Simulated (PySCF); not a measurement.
# C5H10Se: a tour of settings

Aim: see how C5H10Se (`C[C@@H]1CCC[Se]1`) answers to the choice of functional, basis, grid and SCF options.

Computed with PySCF 2.14.0, with density-fitted response routines of our own, on a single molecule, in the gas phase or a continuum. Atoms are numbered from 0 throughout.

## 1. The starting structure

16 atoms, charge 0, multiplicity 1; geometry from: GFN2-xTB.

Bonds of the start (Å): C0–C1 1.52, C1–C2 1.52, C2–C3 1.52, C3–C4 1.52, C4–Se5 1.98, Se5–C1 2.01, C0–H6 1.09, C0–H7 1.09, C0–H8 1.09, C1–H9 1.09, C2–H10 1.09, C2–H11 1.09, C3–H12 1.09, C3–H13 1.09, C4–H14 1.09, C4–H15 1.09.

## 2. Excited states and response: KT3/def2-SVPD

The job: settings as JSON, then the geometry in Å.

```
{"job": {"kind": "uv", "xc": "KT3", "basis": "def2-SVPD", "nstates": 3, "ntriplets": 5, "tda": true}, "charge": 0, "multiplicity": 1}
C      2.224753     0.117613    -0.136345
C      0.832424     0.202522     0.456610
C     -0.103912    -0.902188    -0.014185
C     -1.535175    -0.465812     0.270605
C     -1.737776     0.882496    -0.399127
Se    -0.086527     1.912219    -0.050975
H      2.180361     0.161215    -1.222959
H      2.695055    -0.820860     0.154961
H      2.843229     0.941054     0.216391
H      0.887829     0.213449     1.549953
H      0.135297    -1.837824     0.494920
H      0.024460    -1.053264    -1.088744
H     -2.258014    -1.190630    -0.108329
H     -1.676542    -0.369511     1.349513
H     -2.588712     1.434459    -0.002742
H     -1.844349     0.784007    -1.480958
```

Level: TDA KT3/def2-SVPD, vertical, gas phase, core orbitals frozen in the response.

The run is started by

```sh
$ OMP_NUM_THREADS=1 python probes_run.py task.json out
```

The driver reads the jobs from task.json and runs them one after another.

Output:

```text
coarse grid: 57952 points
cycle   1  E = -2609.6102529575  dE = -5.520e-01  |g| = 5.060e-01  |ddm| = 6.224e+00
cycle   2  E = -2609.5084021073  dE =  1.019e-01  |g| = 7.921e-01  |ddm| = 1.949e+00
cycle   3  E = -2609.6799591795  dE = -1.716e-01  |g| = 1.365e-01  |ddm| = 1.276e+00
cycle   4  E = -2609.6846176454  dE = -4.658e-03  |g| = 3.366e-02  |ddm| = 3.273e-01
cycle   5  E = -2609.6848983194  dE = -2.807e-04  |g| = 8.808e-03  |ddm| = 7.290e-02
cycle   6  E = -2609.6849153806  dE = -1.706e-05  |g| = 3.976e-03  |ddm| = 2.843e-02
cycle   7  E = -2609.6849197227  dE = -4.342e-06  |g| = 9.957e-04  |ddm| = 8.306e-03
final grid: 122840 points
cycle   8  E = -2609.6849392365  dE =  5.530e-07  |g| = 1.904e-03  |ddm| = 1.828e-02
cycle   9  E = -2609.6849357348  dE =  3.502e-06  |g| = 3.935e-03  |ddm| = 9.745e-03
cycle  10  E = -2609.6849403101  dE = -4.575e-06  |g| = 1.895e-04  |ddm| = 6.591e-03
cycle  11  E = -2609.6849403199  dE = -9.783e-09  |g| = 4.087e-05  |ddm| = 4.078e-04
cycle  12  E = -2609.6849403202  dE = -3.474e-10  |g| = 1.166e-05  |ddm| = 8.755e-05
converged SCF energy = -2609.6849403202

Static polarisability (au): isotropic 88.433, principal 73.640 93.582 98.078

Singlet excitations
state   eV       nm        f      main configurations
  1   4.0807    303.8   0.00026   H->L 0.99
  2   4.6858    264.6   0.01930   H->L+1 0.97
  3   5.0271    246.6   0.01333   H->L+2 0.93

Triplet excitations (Tamm-Dancoff, eV): 3.6801 4.5480 4.6871 5.0980 5.3374
```

Run time: 47 s. Hardware: 1 thread of Intel Xeon Platinum 8488C, shared host; peak memory 0.71 GiB.

The orbitals next to the gap, with their largest atomic shares:

```tsv
orbital	eV	atoms
HOMO−3	-8.33	C2 19 %, C1 15 %, C3 15 %
HOMO−2	-7.83	Se5 28 %, C4 20 %, C1 11 %
HOMO−1	-7.16	Se5 54 %, C1 15 %, C2 7 %
HOMO	-4.84	Se5 73 %, C4 9 %, C1 8 %
LUMO	-0.91	Se5 58 %, C1 12 %, C4 11 %
LUMO+1	-0.21	Se5 16 %, C3 12 %, C2 10 %
LUMO+2	0.02	Se5 51 %, C1 10 %, C4 7 %
```

With each of the 3 states as a Gaussian band of 0.4 eV half-width at 1/e, the curve within the window shown has maxima at 258 nm (ε 1,100) L/(mol cm). Beyond the last state computed it falls off for lack of states. The curve at chosen wavelengths:

(nm, ε (L/mol/cm)): (233, 367), (238, 568), (243, 775), (248, 952), (253, 1070), (258, 1112), (263, 1075), (267, 996), (272, 853), (277, 687), (282, 522), (287, 376), (292, 259), (297, 172), (302, 111), (307, 70), (312, 44), (317, 28), (322, 18), (326, 13), (331, 9), (336, 6), (341, 4), (346, 3), (351, 2), (356, 1)

Further results of this job:

```tsv
property	computed
dipole moment (D)	1.99
polarisability (Å³)	13.10
HOMO–LUMO gap (eV)	3.93
−ε(HOMO) (eV)	4.84
```

## 3. NMR shieldings: PBE0/SBKJC-VDZ

Same as in step 2 but for these lines:

```diff
@@ -1,2 +1,2 @@
-{"job": {"kind": "uv", "xc": "KT3", "basis": "def2-SVPD", "nstates": 3, "ntriplets": 5, "tda": true}, "charge": 0, "multiplicity": 1}
+{"job": {"kind": "nmr", "xc": "PBE0", "basis": "SBKJC-VDZ", "pop": false, "scf": {"guess": "1e", "max_cycle": 85}}, "charge": 0, "multiplicity": 1}
 C      2.224753     0.117613    -0.136345
```

Level: GIAO PBE0/SBKJC-VDZ NMR shielding, non-relativistic, gas phase.

Output:

```text
final grid: 122840 points
cycle   1  E = 30.0961137039  dE =  4.107e+01  |g| = 6.784e+00  |ddm| = 1.476e+02
cycle   2  E = 17.2477740386  dE = -1.285e+01  |g| = 6.318e+00  |ddm| = 1.498e+02
cycle   3  E = -24.1930532841  dE = -4.144e+01  |g| = 5.358e+00  |ddm| = 5.796e+01
cycle   4  E = -41.2038854770  dE = -1.701e+01  |g| = 2.693e+00  |ddm| = 5.255e+01
cycle   5  E = -43.4494789677  dE = -2.246e+00  |g| = 5.297e-01  |ddm| = 2.033e+01
cycle   6  E = -43.4878866811  dE = -3.841e-02  |g| = 4.500e-01  |ddm| = 2.460e+00
cycle   7  E = -43.5422348575  dE = -5.435e-02  |g| = 1.308e-01  |ddm| = 8.330e-01
cycle   8  E = -43.5472734373  dE = -5.039e-03  |g| = 4.094e-02  |ddm| = 2.608e-01
cycle   9  E = -43.5478566910  dE = -5.833e-04  |g| = 1.857e-02  |ddm| = 1.714e-01
cycle  10  E = -43.5479677136  dE = -1.110e-04  |g| = 3.806e-03  |ddm| = 5.076e-02
cycle  11  E = -43.5479720427  dE = -4.329e-06  |g| = 9.998e-04  |ddm| = 9.516e-03
cycle  12  E = -43.5479723397  dE = -2.969e-07  |g| = 2.530e-04  |ddm| = 2.488e-03
cycle  13  E = -43.5479723581  dE = -1.842e-08  |g| = 4.566e-05  |ddm| = 4.838e-04
cycle  14  E = -43.5479723587  dE = -5.641e-10  |g| = 2.588e-05  |ddm| = 1.929e-04
converged SCF energy = -43.5479723587

GIAO shielding tensors (ppm)
atom      isotropic    diamagn.    paramagn.     s11        s22        s33       span
  0 C          nan         nan         nan        nan        nan        nan        nan
  1 C          nan         nan         nan        nan        nan        nan        nan
  2 C          nan         nan         nan        nan        nan        nan        nan
  3 C          nan         nan         nan        nan        nan        nan        nan
  4 C          nan         nan         nan        nan        nan        nan        nan
  5 Se         nan         nan         nan        nan        nan        nan        nan
  6 H       28.635      30.147      -1.512     23.922     26.514     35.469     11.548
  7 H       28.253      29.011      -0.758     23.990     24.988     35.782     11.792
  8 H       28.334      28.373      -0.040     24.119     25.912     34.970     10.851
  9 H       28.816      32.985      -4.169     23.828     27.247     35.372     11.543
 10 H       29.308      30.964      -1.656     25.639     28.310     33.976      8.337
 11 H       29.825      33.345      -3.520     25.311     29.748     34.417      9.106
 12 H       29.654      28.265       1.388     25.920     27.450     35.592      9.672
 13 H       30.546      30.640      -0.095     26.144     29.686     35.807      9.663
 14 H       31.170      29.988       1.182     26.895     29.757     36.859      9.964
 15 H       30.868      32.009      -1.141     27.268     28.319     37.017      9.749
```

Run time: 9.4 s. Hardware: 1 thread of Intel Xeon Platinum 8488C, shared host.

The run ended normally, but its values are not to be used for the molecule: the shieldings of some atoms came out as not-a-number; the basis SBKJC-VDZ leaves the core to a potential or lacks core functions, which properties at the nuclei need.

## 4. Indirect couplings: OLYP/def2-SVP in water

Same as in step 3 but for these lines:

```diff
@@ -1,2 +1,2 @@
-{"job": {"kind": "nmr", "xc": "PBE0", "basis": "SBKJC-VDZ", "pop": false, "scf": {"guess": "1e", "max_cycle": 85}}, "charge": 0, "multiplicity": 1}
+{"job": {"kind": "j", "xc": "OLYP", "basis": "def2-SVP", "solvent": "water", "scf": {"conv": 1e-11}}, "charge": 0, "multiplicity": 1}
 C      2.224753     0.117613    -0.136345
```

Level: OLYP/def2-SVP indirect spin-spin coupling, non-relativistic, IEF-PCM water.

Output:

```text
final grid: 122840 points
cycle   1  E = -2598.2004351223  dE = -5.811e-01  |g| = 4.556e-01  |ddm| = 4.183e+00
cycle   2  E = -2598.1222424255  dE =  7.819e-02  |g| = 7.060e-01  |ddm| = 1.571e+00
cycle   3  E = -2598.2636556951  dE = -1.414e-01  |g| = 9.363e-02  |ddm| = 9.432e-01
cycle   4  E = -2598.2658120199  dE = -2.156e-03  |g| = 3.692e-02  |ddm| = 1.689e-01
cycle   5  E = -2598.2661077201  dE = -2.957e-04  |g| = 5.721e-03  |ddm| = 3.667e-02
cycle   6  E = -2598.2661144622  dE = -6.742e-06  |g| = 3.100e-03  |ddm| = 1.083e-02
cycle   7  E = -2598.2661165259  dE = -2.064e-06  |g| = 7.616e-04  |ddm| = 3.789e-03
cycle   8  E = -2598.2661166757  dE = -1.498e-07  |g| = 2.437e-04  |ddm| = 1.070e-03
cycle   9  E = -2598.2661166896  dE = -1.382e-08  |g| = 5.248e-05  |ddm| = 3.088e-04
cycle  10  E = -2598.2661166903  dE = -7.121e-10  |g| = 1.635e-05  |ddm| = 7.338e-05
cycle  11  E = -2598.2661166903  dE = -5.275e-11  |g| = 5.479e-06  |ddm| = 2.281e-05
cycle  12  E = -2598.2661166903  dE = -1.592e-11  |g| = 4.710e-07  |ddm| = 7.327e-06
cycle  13  E = -2598.2661166903  dE = -7.276e-12  |g| = 1.839e-07  |ddm| = 1.155e-06
converged SCF energy = -2598.2661166903

Indirect spin-spin couplings (Hz)
  i      j    bonds     total        FC       PSO       DSO        SD
  0 C    1 C    1     74.173    74.604    -0.720     0.288         -
  0 C    2 C    2     -0.704    -0.584    -0.164     0.044         -
  0 C    3 C    3      6.393     6.435     0.012    -0.055         -
  0 C    4 C    3      1.826     1.878     0.023    -0.075         -
  0 C    6 H    1    158.655   157.083     0.718     0.854         -
  0 C    7 H    1    157.281   155.687     0.815     0.778         -
  0 C    8 H    1    160.836   159.202     0.813     0.821         -
  0 C    9 H    2     -3.066    -3.180     0.101     0.013         -
  0 C   10 H    3      0.631     0.589     0.048    -0.006         -
  0 C   11 H    3      4.548     4.411    -0.076     0.213         -
  0 C   13 H    4     -0.325    -0.253     0.176    -0.248         -
  0 C   14 H    4     -0.291    -0.053     0.216    -0.455         -
  0 C   15 H    4     -0.336    -0.237     0.102    -0.202         -
  1 C    2 C    1     70.837    71.501    -0.997     0.333         -
  1 C    3 C    2      0.489     0.652    -0.260     0.097         -
  1 C    4 C    2      2.240     2.086     0.115     0.039         -
  1 C    6 H    2     -8.743    -8.882    -0.015     0.154         -
  1 C    7 H    2     -3.496    -3.775     0.186     0.094         -
  1 C    8 H    2     -6.832    -6.961    -0.004     0.133         -
  1 C    9 H    1    173.868   172.340     0.069     1.459         -
  1 C   10 H    2     -2.304    -2.544     0.096     0.144         -
  1 C   11 H    2     -8.130    -8.247    -0.106     0.223         -
  1 C   12 H    3     12.280    12.325     0.261    -0.306         -
  1 C   13 H    3      2.316     2.168    -0.133     0.280         -
  1 C   14 H    3      3.606     3.779     0.238    -0.411         -
  1 C   15 H    3     -0.300    -0.262     0.140    -0.178         -
  2 C    3 C    1     65.546    65.820    -0.548     0.274         -
  2 C    4 C    2     -1.234    -1.080    -0.243     0.089         -
  2 C    6 H    3      2.941     2.835    -0.055     0.160         -
  2 C    7 H    3      2.033     1.925    -0.021     0.129         -
  2 C    8 H    3     10.725    10.815     0.254    -0.343         -
  2 C    9 H    2     -4.417    -4.499    -0.040     0.123         -
  2 C   10 H    1    162.301   160.715     0.534     1.052         -
  2 C   11 H    1    151.796   150.176     0.469     1.151         -
  2 C   12 H    2     -3.810    -3.893     0.111    -0.028         -
  2 C   13 H    2     -6.350    -6.447     0.039     0.058         -
  2 C   14 H    3      8.507     8.611     0.264    -0.368         -
  2 C   15 H    3      0.374     0.307    -0.043     0.109         -
  3 C    4 C    1     69.253    69.704    -0.752     0.301         -
  3 C    6 H    4     -0.187    -0.146     0.131    -0.173         -
  3 C    7 H    4     -0.241    -0.206     0.174    -0.209         -
  3 C    8 H    4      0.737     0.855     0.212    -0.330         -
  3 C    9 H    3      0.169     0.100    -0.066     0.135         -
  3 C   10 H    2     -3.864    -3.955     0.117    -0.025         -
  3 C   11 H    2     -6.448    -6.539     0.033     0.057         -
  3 C   12 H    1    163.290   161.717     0.574     0.999         -
  3 C   13 H    1    151.939   150.326     0.524     1.089         -
  3 C   14 H    2     -4.512    -4.632     0.117     0.004         -
  3 C   15 H    2     -4.806    -4.907     0.058     0.042         -
  4 C    7 H    4      0.267     0.384     0.195    -0.312         -
  4 C    8 H    4     -0.373    -0.109     0.180    -0.444         -
  4 C    9 H    3     -0.235    -0.202     0.168    -0.200         -
  4 C   10 H    3     12.794    12.848     0.284    -0.338         -
  4 C   11 H    3      1.983     1.836    -0.105     0.251         -
  4 C   12 H    2     -2.246    -2.483     0.183     0.053         -
  4 C   13 H    2     -7.175    -7.289    -0.015     0.129         -
  4 C   14 H    1    179.515   178.046     0.250     1.218         -
  4 C   15 H    1    170.634   169.120     0.263     1.251         -
  6 H    7 H    2    -11.477   -11.286     2.007    -2.198         -
  6 H    8 H    2    -11.065   -11.035     2.006    -2.036         -
  6 H    9 H    3      8.852     9.432     1.794    -2.374         -
  6 H   10 H    4     -0.224    -0.155     0.589    -0.657         -
  6 H   11 H    4      0.740    -0.156    -1.190     2.086         -
  6 H   12 H    5     -0.281    -0.053     0.617    -0.845         -
  6 H   13 H    5     -0.335     0.098     0.849    -1.283         -
  6 H   14 H    5     -0.728     0.093     0.718    -1.539         -
  7 H    8 H    2    -11.594   -11.381     2.078    -2.292         -
  7 H    9 H    3      2.057     1.747     0.323    -0.013         -
  7 H   10 H    4      0.319    -0.099    -0.612     1.031         -
  7 H   12 H    5     -0.248    -0.021     0.694    -0.921         -
  7 H   13 H    5     -0.181    -0.012     0.565    -0.734         -
  7 H   14 H    5      0.331     0.983     0.867    -1.519         -
  7 H   15 H    5     -0.441    -0.054     0.638    -1.025         -
  8 H    9 H    3      3.012     2.554     0.193     0.266         -
  8 H   10 H    4     -0.719    -0.400     1.022    -1.341         -
  8 H   11 H    4     -0.304    -0.013     1.007    -1.298         -
  8 H   13 H    5     -0.464    -0.070     0.672    -1.065         -
  8 H   14 H    5     -0.743     0.264     0.754    -1.760         -
  8 H   15 H    5     -0.741    -0.001     0.619    -1.358         -
  9 H   10 H    3      3.474     2.945    -0.021     0.551         -
  9 H   11 H    3      7.843     8.417     1.684    -2.258         -
  9 H   12 H    4     -0.663    -0.352     1.036    -1.346         -
  9 H   13 H    4      0.730    -0.150    -0.920     1.800         -
  9 H   14 H    4     -0.901    -0.290     0.610    -1.222         -
  9 H   15 H    4     -0.779     0.146     1.105    -2.029         -
 10 H   11 H    2    -11.791   -11.755     1.627    -1.663         -
 10 H   12 H    3      1.176     1.132     0.368    -0.324         -
 10 H   13 H    3      2.831     2.584     0.183     0.064         -
 10 H   15 H    4     -0.652    -0.322     1.071    -1.401         -
 11 H   12 H    3      2.834     2.597     0.176     0.061         -
 11 H   13 H    3      9.349     9.977     1.798    -2.425         -
 11 H   14 H    4     -0.775    -0.323     1.107    -1.559         -
 11 H   15 H    4      0.667    -0.171    -0.853     1.691         -
 12 H   13 H    2    -11.742   -11.647     1.749    -1.844         -
 12 H   14 H    3      0.878     0.804     0.675    -0.601         -
 12 H   15 H    3      3.702     3.257     0.111     0.334         -
 13 H   14 H    3      4.568     4.015     0.026     0.527         -
 13 H   15 H    3      8.809     9.401     1.753    -2.345         -
 14 H   15 H    2     -9.223    -9.629     1.855    -1.449         -
```

Run time: 26 s. Hardware: 1 thread of Intel Xeon Platinum 8488C, shared host; peak memory 0.73 GiB.

This basis has no tight s functions, so the Fermi-contact terms are rough.

Couplings of 1 Hz or more over one to four bonds, nine at most for each number, with means over like pairs (isotopes 13C, 1H):

```tsv
pair	bonds	J (Hz)	Fermi contact (Hz)	dihedral (°)
C4–H14	1	179.5	178.0	–
C1–H9	1	173.9	172.3	–
C4–H15	1	170.6	169.1	–
C3–H12	1	163.3	161.7	–
C2–H10	1	162.3	160.7	–
C0–H6	1	158.9	157.3	–
C3–H13	1	151.9	150.3	–
C2–H11	1	151.8	150.2	–
C0–C1	1	74.2	74.6	–
H10–H11	2	-11.8	-11.8	–
H12–H13	2	-11.7	-11.6	–
H6–H7	2	-11.4	-11.2	–
H14–H15	2	-9.2	-9.6	–
C1–H11	2	-8.1	-8.2	–
C4–H13	2	-7.2	-7.3	–
C3–H11	2	-6.4	-6.5	–
C1–H6	2	-6.4	-6.5	–
C2–H13	2	-6.3	-6.4	–
C4–H10	3	12.8	12.8	176
C1–H12	3	12.3	12.3	176
H11–H13	3	9.3	10.0	177
H13–H15	3	8.8	9.4	-166
C2–H14	3	8.5	8.6	-161
H9–H11	3	7.8	8.4	-167
C0–C3	3	6.4	6.4	-162
C2–H6	3	5.2	5.2	–
H6–H9	3	4.6	4.6	–
```

Means hide unlike values in this fixed geometry: C1–H6 from -8.7 to -3.5 Hz; C2–H6 from 2.0 to 10.7 Hz; H6–H9 from 2.1 to 8.9 Hz. They hold only if the pairs exchange fast.

The spin-dipole term was not solved, so all couplings lack that part.

The response was solved for the nuclei of C, H alone, so couplings that need other nuclei can be missing.

## 5. NMR shieldings: CAM-B3LYP/pcSseg-1

Same as in step 4 but for these lines:

```diff
@@ -1,2 +1,2 @@
-{"job": {"kind": "j", "xc": "OLYP", "basis": "def2-SVP", "solvent": "water", "scf": {"conv": 1e-11}}, "charge": 0, "multiplicity": 1}
+{"job": {"kind": "nmr", "xc": "CAM-B3LYP", "basis": "pcSseg-1", "pop": false}, "charge": 0, "multiplicity": 1}
 C      2.224753     0.117613    -0.136345
```

Method: GIAO CAM-B3LYP/pcSseg-1 NMR shielding, non-relativistic, gas phase.

Output:

```text
coarse grid: 57952 points
cycle   1  E = -2597.8067806141  dE = -2.723e-01  |g| = 6.989e-01  |ddm| = 3.574e+00
cycle   2  E = -2597.8278263593  dE = -2.105e-02  |g| = 3.608e-01  |ddm| = 4.486e-01
cycle   3  E = -2597.8379784621  dE = -1.015e-02  |g| = 7.062e-02  |ddm| = 1.788e-01
cycle   4  E = -2597.8386434717  dE = -6.650e-04  |g| = 1.346e-02  |ddm| = 6.930e-02
cycle   5  E = -2597.8386926929  dE = -4.922e-05  |g| = 4.167e-03  |ddm| = 2.229e-02
cycle   6  E = -2597.8386971413  dE = -4.448e-06  |g| = 1.691e-03  |ddm| = 6.590e-03
final grid: 122840 points
cycle   7  E = -2597.8386742550  dE =  1.715e-09  |g| = 1.872e-03  |ddm| = 3.099e-03
cycle   8  E = -2597.8386739900  dE =  2.651e-07  |g| = 2.145e-03  |ddm| = 3.001e-03
cycle   9  E = -2597.8386750611  dE = -1.071e-06  |g| = 1.165e-04  |ddm| = 1.649e-03
cycle  10  E = -2597.8386750641  dE = -3.018e-09  |g| = 2.028e-05  |ddm| = 1.330e-04
cycle  11  E = -2597.8386750644  dE = -2.296e-10  |g| = 7.494e-06  |ddm| = 7.255e-05
converged SCF energy = -2597.8386750644

GIAO shielding tensors (ppm)
atom      isotropic    diamagn.    paramagn.     s11        s22        s33       span
  0 C      160.639     243.765     -83.126    142.162    156.150    183.605     41.443
  1 C      133.220     245.617    -112.397     89.085    150.532    160.043     70.958
  2 C      139.880     247.174    -107.294    112.970    148.093    158.576     45.606
  3 C      148.230     246.590     -98.360    119.968    157.035    167.687     47.718
  4 C      149.109     246.684     -97.574    108.940    162.942    175.447     66.507
  5 Se    1406.706    2998.698   -1591.992    943.033   1172.402   2104.684   1161.651
  6 H       30.508      29.330       1.179     26.548     29.134     35.843      9.295
  7 H       30.219      28.565       1.654     25.153     27.380     38.122     12.970
  8 H       30.133      28.489       1.644     24.747     28.044     37.607     12.859
  9 H       28.119      31.441      -3.321     23.290     26.423     34.645     11.355
 10 H       29.742      30.847      -1.105     24.925     27.579     36.722     11.796
 11 H       30.551      31.805      -1.253     26.309     29.287     36.058      9.749
 12 H       29.697      29.194       0.503     24.189     26.924     37.977     13.788
 13 H       30.032      30.502      -0.470     25.806     27.316     36.974     11.168
 14 H       29.031      28.960       0.071     23.032     26.480     37.579     14.547
 15 H       28.682      29.928      -1.246     22.540     26.556     36.950     14.410
```

Run time: 43 s. Hardware: 1 thread of Intel Xeon Platinum 8488C, shared host; peak memory 0.93 GiB.

The references, computed at this level on geometries of the same kind, shield at (ppm): 1H TMS 31.78, 13C TMS 185.1, 77Se Me2Se 1711. Their shielding less the atom's gives the shift. The references are single molecules in the gas phase. Atoms listed in one row are averaged.

```tsv
atoms	environment	σ (ppm)	δ (ppm)
C1	sp3 CH bonded to Se	133.2	51.9
C2	sp3 CH2 in a ring	139.9	45.2
C3	sp3 CH2 in a ring	148.2	36.9
C4	sp3 CH2 bonded to Se	149.1	36.0
C0	methyl carbon	160.6	24.5
H9	hydrogen on an sp3 CH bonded to Se	28.12	3.66
H15	hydrogen on an sp3 CH2 bonded to Se	28.68	3.10
H14	hydrogen on an sp3 CH2 bonded to Se	29.03	2.75
H12	hydrogen on an sp3 CH2 in a ring	29.70	2.08
H10	hydrogen on an sp3 CH2 in a ring	29.74	2.04
H13	hydrogen on an sp3 CH2 in a ring	30.03	1.75
H6, H7, H8	hydrogen on a methyl carbon	30.29	1.49
H11	hydrogen on an sp3 CH2 in a ring	30.55	1.23
Se5	selenium bonded to 2 C, in a 5-membered ring	1407	305
```

Ring of atoms C1, C2, C3, C4, Se5: NICS(0) -8.5, NICS(1) -4.5, NICS(1)zz -2.4 ppm (means of both faces). The ring holds saturated atoms, so no π current runs round it: these values come from its σ bonds, any local π bonds and neighbouring rings, and say nothing of aromaticity.

[end of part 1 of 2]
